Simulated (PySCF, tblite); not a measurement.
**C₃H₁₀BrNSi: geometry, infrared bands and NMR shifts**

Wanted: the infrared bands and NMR shifts of C₃H₁₀BrNSi (`CN(C)[Si@@H](C)Br`), by calculation.

Programs: tblite 0.8.0 and PySCF 2.14.0, with density-fitted response routines of our own. Each step states its level of theory. These are calculated values for one molecule in the gas phase, unless marked as measured. Atoms are numbered from 0 throughout.

## 1. The molecule as given

16 atoms, charge 0, multiplicity 1; geometry from: force field or distance geometry start.

Bonds of the start (Å): C0–N1 1.47, N1–C2 1.46, N1–Si3 1.73, Si3–C4 1.83, Si3–Br5 2.22, C0–H6 1.10, C0–H7 1.09, C0–H8 1.10, C2–H9 1.10, C2–H10 1.09, C2–H11 1.11, Si3–H12 1.48, C4–H13 1.09, C4–H14 1.10, C4–H15 1.09.

## 2. Relaxing the molecule with GFN2-xTB

The job: settings as JSON, then the geometry in Å.

```
{"job": {"kind": "relax", "xc": "GFN2-xTB", "basis": "xTB"}, "charge": 0, "multiplicity": 1}
C     -1.573000    -1.301300    -0.082500
N     -0.548700    -0.269400    -0.277700
C     -1.190900     1.033500    -0.362600
Si     0.997100    -0.442200     0.485000
C      2.261700     0.665700    -0.237400
Br     0.751700     0.020400     2.639300
H     -2.366100    -1.207200    -0.845700
H     -1.163600    -2.304600    -0.186400
H     -2.044300    -1.228200     0.908600
H     -1.637200     1.345100     0.597200
H     -0.501500     1.813000    -0.692000
H     -2.003700     1.021000    -1.114400
H      1.395200    -1.867000     0.362200
H      2.003300     1.721000    -0.118600
H      2.371800     0.492700    -1.316100
H      3.240600     0.516400     0.229700
```

Run with:

```bash
$ OMP_NUM_THREADS=1 python probes_run.py task.json out
```

This one command runs all jobs of the session in turn.

Standard output:

```text
step      E/eV     max force
  0    -552.90518    1.774
  1    -552.97199    0.542
  2    -552.98720    0.318
  3    -552.99736    0.250
  4    -553.00306    0.227
  5    -553.00850    0.209
  6    -553.01260    0.180
  7    -553.01568    0.121
  8    -553.01775    0.111
  9    -553.01964    0.104
 10    -553.02146    0.127
 11    -553.02304    0.092
 12    -553.02432    0.079
 13    -553.02545    0.081
 14    -553.02648    0.121
 15    -553.02737    0.105
 16    -553.02816    0.077
 17    -553.02894    0.073
 18    -553.02976    0.088
 19    -553.03062    0.104
 20    -553.03152    0.076
 21    -553.03254    0.091
 22    -553.03369    0.092
 23    -553.03480    0.127
 24    -553.03567    0.106
 25    -553.03637    0.056
 26    -553.03707    0.071
 27    -553.03795    0.099
 28    -553.03901    0.132
 29    -553.04012    0.121
 30    -553.04108    0.087
 31    -553.04187    0.079
 32    -553.04257    0.069
 33    -553.04318    0.071
 34    -553.04373    0.070
 35    -553.04429    0.061
 36    -553.04499    0.059
 37    -553.04583    0.067
 38    -553.04661    0.062
 39    -553.04712    0.044
 40    -553.04736    0.033
 41    -553.04758    0.033
 42    -553.04794    0.043
 43    -553.04842    0.061
 44    -553.04895    0.062
 45    -553.04944    0.048
 46    -553.04999    0.054
 47    -553.05070    0.069
 48    -553.05153    0.084
 49    -553.05221    0.063
 50    -553.05258    0.062
 51    -553.05290    0.040
 52    -553.05304    0.030
 53    -553.05322    0.026
 54    -553.05335    0.022
 55    -553.05345    0.025
 56    -553.05356    0.028
 57    -553.05371    0.036
 58    -553.05390    0.035
 59    -553.05408    0.028
 60    -553.05423    0.024
 61    -553.05436    0.035
 62    -553.05451    0.041
 63    -553.05467    0.035
 64    -553.05480    0.029
 65    -553.05494    0.033
 66    -553.05511    0.036
 67    -553.05534    0.038
 68    -553.05558    0.036
 69    -553.05580    0.032
 70    -553.05597    0.032
 71    -553.05610    0.033
 72    -553.05625    0.028
 73    -553.05642    0.029
 74    -553.05658    0.031
 75    -553.05673    0.032
 76    -553.05685    0.023
 77    -553.05694    0.023
 78    -553.05702    0.025
 79    -553.05712    0.029
 80    -553.05732    0.036
 81    -553.05761    0.046
 82    -553.05799    0.049
 83    -553.05834    0.044
 84    -553.05865    0.050
 85    -553.05891    0.045
 86    -553.05913    0.043
 87    -553.05925    0.050
 88    -553.05940    0.021
 89    -553.05947    0.018
 90    -553.05955    0.021
 91    -553.05971    0.028
 92    -553.05989    0.032
 93    -553.06004    0.028
 94    -553.06013    0.022
 95    -553.06021    0.020
 96    -553.06034    0.034
 97    -553.06052    0.044
 98    -553.06070    0.034
 99    -553.06079    0.018
100    -553.06083    0.018
101    -553.06088    0.016
102    -553.06095    0.026
103    -553.06105    0.029
104    -553.06113    0.019
105    -553.06120    0.020
106    -553.06126    0.020
107    -553.06132    0.015
108    -553.06136    0.014
109    -553.06137    0.008
```

Hardware: 1 thread of Arm Neoverse V1, shared host.

Relaxation path: (not every step is listed)

```csv
step,energy from step 0 (eV),largest force (eV/Å)
0,0.0000,1.7739
1,-0.0668,0.5424
2,-0.0820,0.3184
3,-0.0922,0.2501
4,-0.0979,0.2267
5,-0.1033,0.2091
6,-0.1074,0.1799
7,-0.1105,0.1214
8,-0.1126,0.1114
17,-0.1238,0.0730
26,-0.1319,0.0711
35,-0.1391,0.0610
44,-0.1438,0.0619
53,-0.1480,0.0258
62,-0.1493,0.0411
71,-0.1509,0.0326
80,-0.1521,0.0359
89,-0.1543,0.0181
98,-0.1555,0.0337
104,-0.1560,0.0194
105,-0.1560,0.0204
106,-0.1561,0.0204
107,-0.1561,0.0150
108,-0.1562,0.0138
109,-0.1562,0.0081
```

Close pairs (by a distance rule), those that changed most:

```csv
bond,before (Å),after (Å),change (Å)
Si3–C4,1.830,1.886,+0.056
Si3–Br5,2.217,2.246,+0.029
Si3–H12,1.484,1.457,-0.028
C0–N1,1.467,1.442,-0.025
N1–Si3,1.732,1.709,-0.023
C2–H11,1.107,1.094,-0.014
C4–H14,1.098,1.085,-0.013
N1–C2,1.455,1.443,-0.012
```

The final coordinates are the input of the step that follows.

## 3. Harmonic vibrations with GFN2-xTB

The job: settings as JSON, then the geometry in Å.

```
{"job": {"kind": "ir", "xc": "GFN2-xTB", "basis": "xTB"}, "charge": 0, "multiplicity": 1}
C     -1.624097    -1.271803     0.062349
N     -0.594788    -0.288220    -0.165072
C     -1.131072     1.002686    -0.522006
Si     0.981928    -0.519718     0.453583
C      2.173307     0.787758    -0.200868
Br     1.050538    -0.379192     2.693998
H     -2.274822    -1.334781    -0.813175
H     -1.174851    -2.246771     0.233561
H     -2.239548    -1.015419     0.932142
H     -1.762625     1.407748     0.277191
H     -0.323870     1.702858    -0.716845
H     -1.740366     0.909564    -1.425339
H      1.361182    -1.898947     0.177609
H      2.027160     1.751971     0.279029
H      2.068046     0.920080    -1.272754
H      3.196280     0.481128    -0.004815
```

Standard output:

```text
mode    cm-1     km/mol
  1      31.8      1.40
  2      77.2      6.46
  3     139.0      1.15
  4     153.3      2.59
  5     164.4      6.57
  6     176.5      2.70
  7     190.0      7.51
  8     270.2     15.69
  9     322.2     14.79
 10     359.0     24.87
 11     403.4     12.87
 12     637.6    128.17
 13     676.4     11.01
 14     700.1    183.46
 15     792.1    106.36
 16     831.9    133.55
 17     846.2    161.36
 18    1044.5    119.42
 19    1059.6      0.51
 20    1090.2      0.34
 21    1127.0      1.97
 22    1208.0     47.26
 23    1318.6     87.54
 24    1381.1     22.18
 25    1421.6      0.15
 26    1432.0      0.25
 27    1477.0      1.14
 28    1483.0      0.84
 29    1486.8      6.19
 30    1493.5      1.59
 31    1498.2      6.31
 32    1509.1      9.81
 33    2309.7    256.29
 34    2911.1     48.69
 35    2914.2     49.54
 36    2955.3     38.72
 37    2964.4     73.26
 38    3028.8     21.32
 39    3034.6     36.93
 40    3045.4     35.35
 41    3047.9     20.97
 42    3049.5      4.05
```

Hardware: 1 thread of Arm Neoverse V1, shared host.

The strongest bands and the atoms that carry them (share of the mass-weighted mode):

```csv
cm⁻¹,km/mol,atoms
638,128.2,H12 89 %
700,183.5,"H12 57 %, Si3 12 %"
792,106.4,"Si3 37 %, C4 37 %, H14 11 %"
832,133.6,"H13 43 %, H14 23 %, C4 17 %"
846,161.4,"H15 36 %, H14 20 %, C4 15 %, Si3 13 %"
1044,119.4,"H7 20 %, H10 19 %, C0 16 %, N1 16 %"
1319,87.5,"N1 50 %, C2 11 %"
2310,256.3,H12 97 %
```

## 4. Nuclear shieldings: PBE0/pcSseg-1

The job, as its differences from that of step 3:

```diff
@@ -1,2 +1,2 @@
-{"job": {"kind": "ir", "xc": "GFN2-xTB", "basis": "xTB"}, "charge": 0, "multiplicity": 1}
+{"job": {"kind": "nmr", "xc": "PBE0", "basis": "pcSseg-1"}, "charge": 0, "multiplicity": 1}
 C     -1.624097    -1.271803     0.062349
```

Level: GIAO PBE0/pcSseg-1 NMR shielding, non-relativistic, gas phase.

Standard output:

```text
coarse grid: 59128 points
cycle   1  E = -3037.8248586950  dE = -7.737e-01  |g| = 7.795e-01  |ddm| = 3.539e+00
cycle   2  E = -3037.8166456923  dE =  8.213e-03  |g| = 5.603e-01  |ddm| = 8.035e-01
cycle   3  E = -3037.8663910212  dE = -4.975e-02  |g| = 2.048e-01  |ddm| = 5.957e-01
cycle   4  E = -3037.8752587623  dE = -8.868e-03  |g| = 4.747e-02  |ddm| = 2.029e-01
cycle   5  E = -3037.8757015246  dE = -4.428e-04  |g| = 1.192e-02  |ddm| = 4.603e-02
cycle   6  E = -3037.8757319228  dE = -3.040e-05  |g| = 1.188e-03  |ddm| = 9.631e-03
cycle   7  E = -3037.8757321382  dE = -2.154e-07  |g| = 5.608e-04  |ddm| = 1.520e-03
final grid: 123336 points
cycle   8  E = -3037.8757588761  dE = -2.225e-08  |g| = 6.626e-04  |ddm| = 1.795e-03
cycle   9  E = -3037.8757588196  dE =  5.650e-08  |g| = 8.129e-04  |ddm| = 1.347e-03
cycle  10  E = -3037.8757589894  dE = -1.699e-07  |g| = 6.915e-05  |ddm| = 7.529e-04
cycle  11  E = -3037.8757589903  dE = -8.549e-10  |g| = 9.767e-06  |ddm| = 5.995e-05
converged SCF energy = -3037.8757589903

GIAO shielding tensors (ppm)
atom      isotropic    diamagn.    paramagn.     s11        s22        s33       span
  0 C      146.190     244.075     -97.885    124.013    129.611    184.945     60.933
  1 N      225.799     328.136    -102.337    203.276    221.045    253.076     49.800
  2 C      148.194     246.455     -98.261    125.935    133.677    184.969     59.034
  3 Si     346.686     880.407    -533.721    309.903    325.421    404.734     94.831
  4 C      183.772     255.235     -71.463    172.106    181.098    198.112     26.007
  5 Br    2573.166    3127.115    -553.948   2334.153   2532.988   2852.358    518.204
  6 H       29.256      29.061       0.194     24.597     26.550     36.620     12.023
  7 H       28.787      29.545      -0.758     24.280     27.201     34.880     10.600
  8 H       29.040      29.018       0.021     24.079     27.606     35.434     11.354
  9 H       29.193      30.299      -1.107     24.470     27.345     35.763     11.293
 10 H       28.920      32.165      -3.244     23.293     29.596     33.873     10.580
 11 H       29.315      30.164      -0.849     24.874     26.420     36.652     11.779
 12 H       26.188      30.176      -3.987     22.017     24.529     32.019     10.002
 13 H       30.990      31.463      -0.474     27.480     29.412     36.076      8.596
 14 H       31.381      31.948      -0.567     26.231     28.827     39.084     12.853
 15 H       31.152      28.862       2.290     26.566     28.667     38.224     11.658
```

It took 28 s on 1 thread of Arm Neoverse V1, shared host; peak memory 0.97 GiB.

The references, computed at this level on geometries of the same kind, shield at (ppm): 1H TMS 31.72, 13C TMS 186.9, 29Si TMS 349.2, 15N NH3 267.7, 79Br HBr 2622. Their shielding less the atom's gives the shift. The references are single molecules in the gas phase, so shifts against H2O, NH3, PH3, H3PO4 or CFCl3 are not on the usual liquid scales and can be off by tens of ppm. Atoms listed in one row are averaged.

```csv
atoms,environment,σ (ppm),δ (ppm),δ scaled to CDCl3
"C0, C2",methyl carbon bonded to N,147.2,39.7,36.9
C4,methyl carbon bonded to Si,183.8,3.2,1.2
H12,"hydrogen on a silicon bonded to C, Br, N",26.19,5.53,–
"H6, H7, H8, H9, H10, H11",hydrogen on a methyl carbon bonded to N,29.09,2.63,2.59
"H13, H14, H15",hydrogen on a methyl carbon bonded to Si,31.17,0.54,0.62
N1,"nitrogen bonded to 2 C, Si",225.8,41.9,–
Si3,"silicon bonded to C, Br, N, H",346.7,2.5,–
Br5,bromine bonded to Si,2573,49,–
```

The scaled column applies a straight-line fit of computed shieldings to shifts measured in CDCl3, with any fitted terms for Cl, Br or S neighbours (root-mean-square error 0.16 ppm for H, 1.9 ppm for C).

The run also stored atomic charges by several schemes (e):

```csv
atoms,Mulliken,IAO,Hirshfeld,ESP fit
"C0, C2",-0.07,-0.30,-0.07,-0.43
N1,-0.78,-0.50,-0.17,-0.07
Si3,0.95,0.97,0.38,0.41
C4,-0.65,-0.73,-0.21,-0.60
Br5,-0.42,-0.33,-0.17,-0.22
```

Mayer bond orders: C0–N1 0.96, N1–C2 0.96, N1–Si3 1.03, Si3–C4 0.97, Si3–Br5 0.86.

## 5. Summary of results

| quantity | value |
| --- | --- |
| strongest single infrared mode (GFN2-xTB) | 2310 cm⁻¹, 256 km/mol |
| zero-point energy (GFN2-xTB) | 80.1 kcal/mol |
| 13C shifts against TMS (PBE0/pcSseg-1, means over atoms taken as alike) | 39.7, 3.2 ppm |
| 1H shifts against TMS (PBE0/pcSseg-1, means over atoms taken as alike) | 5.53, 2.63, 0.54 ppm |
| 15N shifts against NH3 (PBE0/pcSseg-1) | 41.9 ppm |
| 29Si shifts against TMS (PBE0/pcSseg-1) | 2.5 ppm |
| 79Br shifts against HBr (PBE0/pcSseg-1) | 49 ppm |

What this shows: The optimisation took 109 steps and gained 0.156 eV; among the close pairs (by a distance rule), Si3–C4 changed most, from 1.830 to 1.886 Å. All 42 modes are real, so the xTB geometry is a minimum. The strongest single mode, at 2310 cm⁻¹, moves mainly H12. Unscaled tight-binding wavenumbers are off by several per cent, some by more. Its intensities can rank the bands wrongly. The most deshielded carbon is C0, C2 (mean) (methyl carbon bonded to N), at 39.7 ppm: deshielded by the electronegative neighbour. At PBE0/pcSseg-1: Shielding is most anisotropic at Br5 (span 518 ppm, paramagnetic term -554 ppm). Spin-orbit coupling is left out, which matters for shieldings and couplings at and beside the heavy atoms.
